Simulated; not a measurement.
# ZnSe, 2 atoms: a single-point run on CPU cores

Wanted: a converged self-consistent solution for ZnSe in a cell of 2 atoms; the run's time is noted too.

Program: development build. Level of theory: DFT, PBE0, all-electron, task scf. These are calculated values, not measurements.

### Step 1. The structure to begin with

Symmetry: F-43m, No. 216, cubic system. Conventional cell: a = 5.574 Å, b = 5.574 Å, c = 5.574 Å, α = 90.00°, β = 90.00°, γ = 90.00°. Zn (site symmetry -43m) has 4 Se at 2.41 Å as nearest neighbours. Se (site symmetry -43m) has 4 Zn at 2.41 Å as nearest neighbours.

As a file:

```cif
data_structure
_symmetry_space_group_name_H-M 'F-43m'
_symmetry_Int_Tables_number 216
_cell_length_a 5.5739
_cell_length_b 5.5739
_cell_length_c 5.5739
_cell_angle_alpha 90.000
_cell_angle_beta 90.000
_cell_angle_gamma 90.000
_cell_volume 173.17
loop_
_atom_site_label
_atom_site_type_symbol
_atom_site_symmetry_multiplicity
_atom_site_Wyckoff_symbol
_atom_site_fract_x
_atom_site_fract_y
_atom_site_fract_z
_atom_site_occupancy
Zn1 Zn 4 a 0.00000 0.00000 0.00000 1
Se1 Se 4 d 0.25000 0.25000 0.75000 1
```

### Step 2. Running it

input.yaml reads:

```yaml
crystal:
  lattice:
    - [0, 2.786939868014, 2.786939868014]
    - [2.786939868014, 0, 2.786939868014]
    - [2.786939868014, 2.786939868014, 0]
  atoms:
    - { symbol: Zn, position: [0, 0, 0] }
    - { symbol: Se, position: [0.25, 0.25, 0.25] }
kpoints:
  mp_grid: { grid: [2, 2, 2], shift: [0, 0, 0] }
hamiltonian:
  xc: pbe0
  dispersion: none
  pseudopotentials: { kind: all_electron, datasets: crystal }
magnetization:
  spin_polarized: false
scf:
  max_iter: 300
  occupations: { method: fixed }
  convergence: { dr2_threshold: "1e-11 eV" }
output:
  forces: true
  stress: true
```

On the command line:

```console
$ dft run input.yaml --threads 11 --backend cpu --events-out ev
```

The file ev holds the program's event stream: a line an event, wall_s in seconds from launch. This is an excerpt: events on set-up of hardware, phases and memory, routine notices, empty fields, the tables of k points, levels and occupations and some bookkeeping fields are left out, and numbers are rounded. The stream was stored slimmed: long arrays are kept only as their count, sum of squares and largest size, and of events that repeat many times not all were kept.

ev:

```text
{"event":"step_started","wall_s":0.060,"data":{"kind":"scf"}}
{"event":"scf_started","wall_s":0.113,"data":{"index":0,"role":"production"}}
{"event":"scf_iter","wall_s":0.195,"data":{"iter":1,"output_side_evaluated":false,"harris_foulkes_ev":-114999.709831,"e_count_term_ev":0.0,"delta":0.0463,"dr2_ev":1.601751,"dr2_onsite_ev":0.961528,"dr2_onsite_gated":true,"dr2_pauli_tau_gated":false,"ethr_ev":0.004422,"mixer_reset":false}}
{"event":"scf_iter","wall_s":0.245,"data":{"iter":2,"output_side_evaluated":false,"harris_foulkes_ev":-114999.256041,"e_count_term_ev":0.0,"abs_delta_harris_foulkes_plus_count_term_ev":0.453789,"delta":0.0219,"dr2_ev":0.131128,"dr2_onsite_ev":0.359551,"dr2_onsite_gated":true,"dr2_pauli_tau_gated":false,"band_drift_ev":2.409522,"ethr_ev":0.0003566,"mixer_reset":false}}
{"event":"scf_iter","wall_s":0.276,"data":{"iter":3,"output_side_evaluated":false,"harris_foulkes_ev":-114999.244899,"e_count_term_ev":0.0,"abs_delta_harris_foulkes_plus_count_term_ev":0.01114,"delta":0.01207,"dr2_ev":0.05574,"dr2_onsite_ev":0.187987,"dr2_onsite_gated":true,"dr2_pauli_tau_gated":false,"band_drift_ev":1.402176,"ethr_ev":0.0003566,"mixer_reset":false,"period2_ratio":0.572345}}
{"event":"scf_iter","wall_s":0.329,"data":{"iter":4,"output_side_evaluated":false,"harris_foulkes_ev":-114999.219764,"e_count_term_ev":0.0,"abs_delta_harris_foulkes_plus_count_term_ev":0.02513,"delta":0.00453,"dr2_ev":0.00546,"dr2_onsite_ev":0.01318,"dr2_onsite_gated":true,"dr2_pauli_tau_gated":false,"band_drift_ev":0.767066,"ethr_ev":0.0001548,"mixer_reset":false,"period2_ratio":1.000822}}
{"event":"scf_iter","wall_s":0.359,"data":{"iter":5,"output_side_evaluated":false,"harris_foulkes_ev":-114999.220021,"e_count_term_ev":0.0,"abs_delta_harris_foulkes_plus_count_term_ev":0.0002566,"delta":0.0009185,"dr2_ev":0.000184,"dr2_onsite_ev":0.0005273,"dr2_onsite_gated":true,"dr2_pauli_tau_gated":false,"band_drift_ev":0.147784,"ethr_ev":1.517e-05,"mixer_reset":false,"period2_ratio":1.326404}}
{"event":"scf_iter","wall_s":0.548,"data":{"iter":6,"output_side_evaluated":false,"harris_foulkes_ev":-114999.220315,"e_count_term_ev":0.0,"abs_delta_harris_foulkes_plus_count_term_ev":0.0002945,"delta":0.0002158,"dr2_ev":9.097e-06,"dr2_onsite_ev":4.938e-05,"dr2_onsite_gated":true,"dr2_pauli_tau_gated":false,"band_drift_ev":0.01612,"ethr_ev":5.111e-07,"mixer_reset":false,"period2_ratio":1.366539}}
{"event":"scf_iter","wall_s":0.942,"data":{"iter":7,"output_side_evaluated":false,"harris_foulkes_ev":-114999.492746,"e_count_term_ev":0.0,"delta":0.01698,"dr2_ev":0.07137,"dr2_onsite_ev":0.186555,"dr2_onsite_gated":true,"dr2_pauli_tau_gated":false,"band_drift_ev":8.015525,"ethr_ev":2.527e-08,"mixer_reset":true}}
{"event":"scf_iter","wall_s":1.191,"data":{"iter":8,"output_side_evaluated":false,"harris_foulkes_ev":-114999.517236,"e_count_term_ev":0.0,"delta":0.01062,"dr2_ev":0.04331,"dr2_onsite_ev":0.178042,"dr2_onsite_gated":true,"dr2_pauli_tau_gated":false,"band_drift_ev":1.473253,"ethr_ev":2.527e-08,"mixer_reset":true}}
{"event":"scf_iter","wall_s":1.417,"data":{"iter":9,"output_side_evaluated":false,"harris_foulkes_ev":-114999.583458,"e_count_term_ev":0.0,"abs_delta_harris_foulkes_plus_count_term_ev":0.06622,"delta":0.01774,"dr2_ev":0.10856,"dr2_onsite_ev":0.417665,"dr2_onsite_gated":true,"dr2_pauli_tau_gated":false,"band_drift_ev":2.055755,"ethr_ev":2.527e-08,"mixer_reset":false}}
{"event":"scf_iter","wall_s":1.649,"data":{"iter":10,"output_side_evaluated":false,"harris_foulkes_ev":-114999.463353,"e_count_term_ev":0.0,"abs_delta_harris_foulkes_plus_count_term_ev":0.120105,"delta":0.002795,"dr2_ev":0.002314,"dr2_onsite_ev":0.007833,"dr2_onsite_gated":true,"dr2_pauli_tau_gated":false,"band_drift_ev":1.135662,"ethr_ev":2.527e-08,"mixer_reset":false,"period2_ratio":0.244008}}
{"event":"scf_iter","wall_s":2.018,"data":{"iter":11,"output_side_evaluated":false,"harris_foulkes_ev":-114999.469793,"e_count_term_ev":0.0,"abs_delta_harris_foulkes_plus_count_term_ev":0.006439,"delta":0.001543,"dr2_ev":0.0007505,"dr2_onsite_ev":0.003177,"dr2_onsite_gated":true,"dr2_pauli_tau_gated":false,"band_drift_ev":0.225029,"ethr_ev":2.527e-08,"mixer_reset":false,"period2_ratio":1.395514}}
{"event":"scf_iter","wall_s":2.241,"data":{"iter":12,"output_side_evaluated":false,"harris_foulkes_ev":-114999.469606,"e_count_term_ev":0.0,"abs_delta_harris_foulkes_plus_count_term_ev":0.0001862,"delta":0.001242,"dr2_ev":0.000472,"dr2_onsite_ev":0.001832,"dr2_onsite_gated":true,"dr2_pauli_tau_gated":false,"band_drift_ev":0.03526,"ethr_ev":2.527e-08,"mixer_reset":false,"period2_ratio":0.814692}}
{"event":"scf_iter","wall_s":2.542,"data":{"iter":13,"output_side_evaluated":false,"harris_foulkes_ev":-114999.469123,"e_count_term_ev":0.0,"abs_delta_harris_foulkes_plus_count_term_ev":0.0004836,"delta":0.0001005,"dr2_ev":4.071e-06,"dr2_onsite_ev":3.176e-05,"dr2_onsite_gated":true,"dr2_pauli_tau_gated":false,"band_drift_ev":0.07164,"ethr_ev":2.527e-08,"mixer_reset":false,"period2_ratio":1.605561}}
{"event":"scf_iter","wall_s":2.903,"data":{"iter":14,"output_side_evaluated":false,"harris_foulkes_ev":-114999.469222,"e_count_term_ev":0.0,"abs_delta_harris_foulkes_plus_count_term_ev":9.965e-05,"delta":0.0003501,"dr2_ev":3.78e-05,"dr2_onsite_ev":0.0001473,"dr2_onsite_gated":true,"dr2_pauli_tau_gated":false,"band_drift_ev":0.02541,"ethr_ev":1.131e-08,"mixer_reset":false,"period2_ratio":1.661761}}
{"event":"scf_iter","wall_s":3.125,"data":{"iter":15,"output_side_evaluated":false,"harris_foulkes_ev":-114999.469196,"e_count_term_ev":0.0,"abs_delta_harris_foulkes_plus_count_term_ev":2.654e-05,"delta":9.498e-06,"dr2_ev":3.846e-08,"dr2_onsite_ev":5.029e-07,"dr2_onsite_gated":true,"dr2_pauli_tau_gated":false,"band_drift_ev":0.0239,"ethr_ev":1.131e-08,"mixer_reset":false,"period2_ratio":0.02496}}
{"event":"scf_iter","wall_s":3.499,"data":{"iter":16,"output_side_evaluated":false,"harris_foulkes_ev":-114999.469193,"e_count_term_ev":0.0,"abs_delta_harris_foulkes_plus_count_term_ev":3.359e-06,"delta":5.169e-05,"dr2_ev":7.93e-07,"dr2_onsite_ev":3.506e-06,"dr2_onsite_gated":true,"dr2_pauli_tau_gated":false,"band_drift_ev":0.00201,"ethr_ev":1.068e-10,"mixer_reset":false,"period2_ratio":1.211314}}
{"event":"scf_iter","wall_s":3.739,"data":{"iter":17,"output_side_evaluated":false,"harris_foulkes_ev":-114999.469191,"e_count_term_ev":0.0,"abs_delta_harris_foulkes_plus_count_term_ev":1.846e-06,"delta":1.206e-05,"dr2_ev":4.235e-08,"dr2_onsite_ev":1.781e-07,"dr2_onsite_gated":true,"dr2_pauli_tau_gated":false,"band_drift_ev":0.002666,"ethr_ev":1.068e-10,"mixer_reset":false,"period2_ratio":0.04348}}
{"event":"scf_iter","wall_s":3.962,"data":{"iter":18,"output_side_evaluated":false,"harris_foulkes_ev":-114999.469191,"e_count_term_ev":0.0,"abs_delta_harris_foulkes_plus_count_term_ev":5.477e-07,"delta":3.647e-06,"dr2_ev":3.669e-09,"dr2_onsite_ev":1.781e-08,"dr2_onsite_gated":true,"dr2_pauli_tau_gated":false,"band_drift_ev":0.0008621,"ethr_ev":1.068e-10,"mixer_reset":false,"period2_ratio":1.592986}}
{"event":"scf_iter","wall_s":4.327,"data":{"iter":19,"output_side_evaluated":false,"harris_foulkes_ev":-114999.469192,"e_count_term_ev":0.0,"abs_delta_harris_foulkes_plus_count_term_ev":2.77e-07,"delta":1.25e-06,"dr2_ev":4.831e-10,"dr2_onsite_ev":1.836e-09,"dr2_onsite_gated":true,"dr2_pauli_tau_gated":false,"band_drift_ev":0.0003346,"ethr_ev":1.019e-11,"mixer_reset":false,"period2_ratio":0.378618}}
{"event":"scf_iter","wall_s":4.540,"data":{"iter":20,"output_side_evaluated":false,"harris_foulkes_ev":-114999.469191,"e_count_term_ev":0.0,"abs_delta_harris_foulkes_plus_count_term_ev":8.116e-08,"delta":2.94e-07,"dr2_ev":3.014e-11,"dr2_onsite_ev":1.092e-10,"dr2_onsite_gated":true,"dr2_pauli_tau_gated":false,"band_drift_ev":0.0001051,"ethr_ev":1.342e-12,"mixer_reset":false,"period2_ratio":0.389432}}
{"event":"scf_iter","wall_s":4.761,"data":{"iter":21,"output_side_evaluated":false,"harris_foulkes_ev":-114999.469191,"e_count_term_ev":0.0,"abs_delta_harris_foulkes_plus_count_term_ev":1.938e-08,"delta":4.444e-07,"dr2_ev":5.7e-11,"dr2_onsite_ev":2.269e-10,"dr2_onsite_gated":true,"dr2_pauli_tau_gated":false,"band_drift_ev":4.666e-06,"ethr_ev":1e-12,"mixer_reset":false,"period2_ratio":1.354186}}
{"event":"scf_iter","wall_s":4.983,"data":{"iter":22,"output_side_evaluated":false,"harris_foulkes_ev":-114999.469191,"e_count_term_ev":0.0,"abs_delta_harris_foulkes_plus_count_term_ev":3.42e-09,"delta":1.116e-07,"dr2_ev":3.553e-12,"dr2_onsite_ev":1.796e-11,"dr2_onsite_gated":true,"dr2_pauli_tau_gated":false,"band_drift_ev":3.405e-05,"ethr_ev":1e-12,"mixer_reset":false,"period2_ratio":0.233398}}
{"event":"scf_iter","wall_s":5.701,"data":{"iter":23,"free_energy_ev":-114999.469191,"output_side_evaluated":true,"harris_foulkes_ev":-114999.469191,"e_count_term_ev":0.0,"abs_delta_harris_foulkes_plus_count_term_ev":2.002e-08,"delta":7.186e-08,"dr2_ev":1.565e-12,"dr2_onsite_ev":7.365e-12,"dr2_onsite_gated":true,"dr2_pauli_tau_gated":false,"band_drift_ev":3.942e-06,"ethr_ev":1e-12,"mixer_reset":false}}
{"event":"scf_done","wall_s":5.701,"data":{"n_iterations":23,"n_hpsi":5611,"n_hpsi_bands":0,"free_energy_ev":-114999.469191,"lagrangian_ev":-114999.469191,"components":{"e_band":-1110.997491,"e_kinetic":280.731818,"e_local":-6274.78117,"e_nonlocal":-2660.549144,"e_hartree":3047.684076,"e_xc":-91.383336,"e_vxc":-118.299012,"e_exx":-205.918636,"e_hubbard":0.0,"e_vhub":0.0,"e_paw":-119357.493402,"e_vpaw":-12831.85585,"e_vtau":0.0,"e_constraint_dc":0.0,"e_ewald":-4547.984273,"e_disp":0.0,"e_smearing":0.0,"e_veff_alias":14810.224876,"e_penalty":0.0},"n_electrons":36.0,"fermi_energy_ev":7.944198,"magnetization_mub":0.0,"absolute_magnetization_mub":0.0,"missing_band_search":"not_applicable","greatest_one_centre_occupation":{"electrons":1.002418,"limit":2.0,"site":0,"element":"Zn","l":0},"post_processed":false,"stopped_at_budget":false,"ns_held":false,"mixing_algorithm":"MSR1","scf_correction_max_component_ev_ang":0.0,"stress_scf_correction":{"withheld":"hybrid_functional"},"stress_pulay_correction":{"not_covered":{"density":false,"exchange":true}},"dielectric_reading":{"why":"fock_operator"}}}
{"event":"finished","wall_s":5.703,"data":{"n_iterations":23,"converged":true,"free_energy_ev":-114999.469191,"stress_gpa":[[11.420128,0.0,0.0],[0.0,11.420128,0.0],[0.0,0.0,11.420128]],"memory":{"peak_rss_gib":0.811462},"forces_ev_ang":[[0.0,0.0,0.0],[0.0,0.0,0.0]]}}
{"event":"step_finished","wall_s":5.711,"data":{"kind":"scf"}}
```

Wall time 5.9 s (11 threads of Arm Neoverse V2 (Grace), shared host); peak memory 0.91 GiB. 

### Step 3. Derived from the events

Residual in the first SCF:

(pass, log10 dr2): (1, 0.2), (3, -1.3), (4, -2.3), (6, -5.0), (8, -1.4), (9, -1.0), (11, -3.1), (13, -5.4), (15, -7.4), (16, -6.1), (18, -8.4), (20, -10.5), (21, -10.2), (23, -11.8)

Where the time went, from the events:

```
       stage  seconds  share (%)
    start-up     0.11          2
   first SCF      5.6         98
all after it     0.01          0
```

### Step 4. Outcome

| quantity | value |
| --- | --- |
| time per pass of the first SCF | 0.24 s |
| free energy | -114999.4692 eV (-57499.7346 eV/atom) |
| electrons solved for | 36 |
| SCF passes in all | 23 |
| largest force | 0.000 eV/Å |
| pressure | 11.42 GPa |
| wall time | 5.9 s (11 threads of Arm Neoverse V2 (Grace), shared host) |

**Reading.** The largest share of the engine's clock (98 %) was the first SCF. With sampling this coarse (it equals a supercell 6 Å thick at its thinnest) the numbers aren't converged for the crystal.
